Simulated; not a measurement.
**wB97M-V/cc-pVDZ run of C2H3FGe (SMILES C#[C][GeH2][F])**

Aim: the electronic atomisation energy of C2H3FGe at wB97M-V/cc-pVDZ, from 5 runs. 

The results are computed with an electronic-structure code.

63 further runs of the same task are left out: 63 set aside as unsound or not needed. Runs told in other sessions of the task aren't counted.

## Step 1: The structure to begin with

C2H3FGe has 7 atoms, charge 0, and is taken as a singlet. SMILES: `C#[C][GeH2][F]`. Geometry: relaxed at PBE0-D4/def2-TZVP.

Bond lengths: C1–C2 1.205 Å, C2–Ge3 1.891 Å, Ge3–F4 1.737 Å, C1–H5 1.066 Å, Ge3–H6 1.530 Å, Ge3–H7 1.530 Å. Angles: C1–C2–Ge3 178.5°, C2–Ge3–F4 106.8°, C2–C1–H5 179.5°, C2–Ge3–H6 111.0°, C2–Ge3–H7 111.0°, F4–Ge3–H6 106.5°, F4–Ge3–H7 106.5°, H6–Ge3–H7 114.4°.

## Step 2: A single-point energy at wB97M-V/cc-pVDZ

The input, job.yaml:

```yaml
crystal:
  periodic: [false, false, false]
  atoms:
    - {symbol: C, position_ang: [1.589600, -1.011400, 0.749400]}
    - {symbol: C, position_ang: [0.653200, -0.399300, 0.302800]}
    - {symbol: Ge, position_ang: [-0.795200, 0.603200, -0.384600]}
    - {symbol: F, position_ang: [-1.928600, -0.538300, -1.040400]}
    - {symbol: H, position_ang: [2.414700, -1.560800, 1.142300]}
    - {symbol: H, position_ang: [-1.525800, 1.349500, 0.733200]}
    - {symbol: H, position_ang: [-0.346600, 1.489200, -1.548300]}
basis:
  gaussian:
    orbitals: cc-pVDZ
hamiltonian:
  xc: {name: wB97M-V}
accuracy: high
output: {orbitals: {seedname: orbitals}}
```

On the command line:

```bash
$ dft run job.yaml --threads 1 --pin off --max-ram 2610MiB --events-out events.jsonl --progress --plain --runs-dir runs
```

Standard output:

```text
Warning: RAYON_NUM_THREADS=1 ignored (pool sized by the plan → 1); use --threads N
Functional definition: wB97M-V
  name "wB97M-V"
  parameter omega = 0.3/bohr
  parameter cx = 0.15
  parameter cx01 = 1.007
  parameter cx10 = 0.259
  parameter css00 = 0.443
  parameter css04 = -1.437
  parameter css10 = -4.535
  parameter css20 = -3.390
  parameter css43 = 4.278
  parameter cos00 = 1.000
  parameter cos10 = 1.358
  parameter cos20 = 2.924
  parameter cos21 = -8.812
  parameter cos60 = -1.390
  parameter cos61 = 9.142
  parameter b = 6.0
  parameter c = 0.01
  gx(w, u) = 1 - cx + cx01*u + cx10*w
  gss(w, u) = css00 + css04*u^4 + css10*w + css20*w^2 + css43*w^4*u^3
  gos(w, u) = cos00 + cos10*w + (cos20 + cos21*u)*w^2 + (cos60 + cos61*u)*w^6
  exchange = spin_sum(e_x_unif_sr(omega)*gx(b97_w, b97_u_x)) + cx*exact_x_sr(omega) + exact_x_lr(omega)
  correlation = spin_sum(e_c_pw_mod_same_spin*gss(b97_w, b97_u_same))
      + integral(e_c_pw_mod_opposite_spin*gos(b97_w_opposite, b97_u_opposite)) + vv10(b, c)
1814 factors; integrals over basis functions are off by at most 4.7e-9 eV
340 factors; integrals over basis functions are off by at most 2.2e-9 eV
mean field evaluation 1: about -61347.8596 eV, gradient 3.9e1 eV
mean field evaluation 2: about -61348.6958 eV, gradient 3.9e1 eV
mean field evaluation 4: about -61351.1652 eV, gradient 1.2e0 eV
mean field evaluation 8: about -61351.2560 eV, gradient 1.1e-1 eV
mean field evaluation 16: about -61351.2560 eV, gradient 2.1e-5 eV
mean field -61351.25600572 eV, -2254.6170728353 hartree, gradient 3.8e-8 eV, S^2 0.000000; 0 other end points of the search recorded, 0 dependent functions left out
reference -61351.25601002 eV, -2254.6170729932 hartree; 28, 28 occupied and 56, 56 virtual orbitals, 1814 factors
Total energy: -61351.25601002 eV, -2254.6170729932 hartree
```

Run time: 19 s. Hardware: 1 thread of AMD EPYC 9R45 (Zen 5), shared host; peak memory 0.54 GiB.

## Step 3: The C atom at the same level

The input, input.yaml:

```yaml
basis:
  gaussian:
    orbitals: cc-pVDZ
crystal:
  periodic: [false, false, false]
  atoms:
    - {symbol: C, position_ang: [0.000000, 0.000000, 0.000000]}
accuracy: high
total_charge: 0
magnetization:
  spin_polarized: true
  initial_magnetization: 2
hamiltonian:
  xc: {name: wB97M-V}
```

Run the same way, it converges to -37.83841 Eh (log not shown).

## Step 4: The F atom

The input, job.yaml:

```yaml
crystal:
  periodic: [false, false, false]
  atoms:
    - symbol: F
      position_ang: [0.000000, 0.000000, 0.000000]
basis:
  gaussian:
    orbitals: cc-pVDZ
magnetization:
  spin_polarized: true
  initial_magnetization: 1
hamiltonian:
  xc: {name: wB97M-V}
accuracy: high
```

Run the same way, it converges to -99.70242 Eh (log not shown).

## Step 5: The Ge atom

The input, run.yaml:

```yaml
basis:
  gaussian: {orbitals: cc-pVDZ}
crystal:
  periodic: [false, false, false]
  atoms:
    - {symbol: Ge, position_ang: [0.000000, 0.000000, 0.000000]}
magnetization: {spin_polarized: true, initial_magnetization: 2}
hamiltonian: {xc: {name: wB97M-V}}
accuracy: high
```

Run the same way, it converges to -2076.77955 Eh (log not shown).

## Step 6: The H atom, same level

The input, input.yaml:

```yaml
crystal:
  periodic: [false, false, false]
  atoms:
    - {symbol: H, position_ang: [0.000000, 0.000000, 0.000000]}
basis:
  gaussian:
    orbitals: cc-pVDZ
magnetization:
  spin_polarized: true
  initial_magnetization: 1
hamiltonian:
  xc: {name: wB97M-V}
accuracy: high
```

Run the same way, it converges to -0.49171 Eh (log not shown).

## Step 7: What came out

At wB97M-V/cc-pVDZ:

| quantity | value |
| --- | --- |
| molecule: total energy | -2254.61707 Eh |
| molecule: HOMO energy | -10.64 eV |
| molecule: LUMO energy | 1.45 eV |
| molecule: HOMO–LUMO gap | 12.09 eV |
| C atom: total energy | -37.83841 Eh |
| C atom: ⟨S²⟩ | 2.001 |
| F atom: total energy | -99.70242 Eh |
| F atom: ⟨S²⟩ | 0.751 |
| Ge atom: total energy | -2076.77955 Eh |
| Ge atom: ⟨S²⟩ | 2.002 |
| H atom: total energy | -0.49171 Eh |
| H atom: ⟨S²⟩ | 0.750 |
| electronic atomisation energy | 26.753 eV |

**Reading.** Taking the molecule apart into free atoms costs 26.75 eV (617 kcal/mol), before zero-point energy and without spin-orbit coupling.
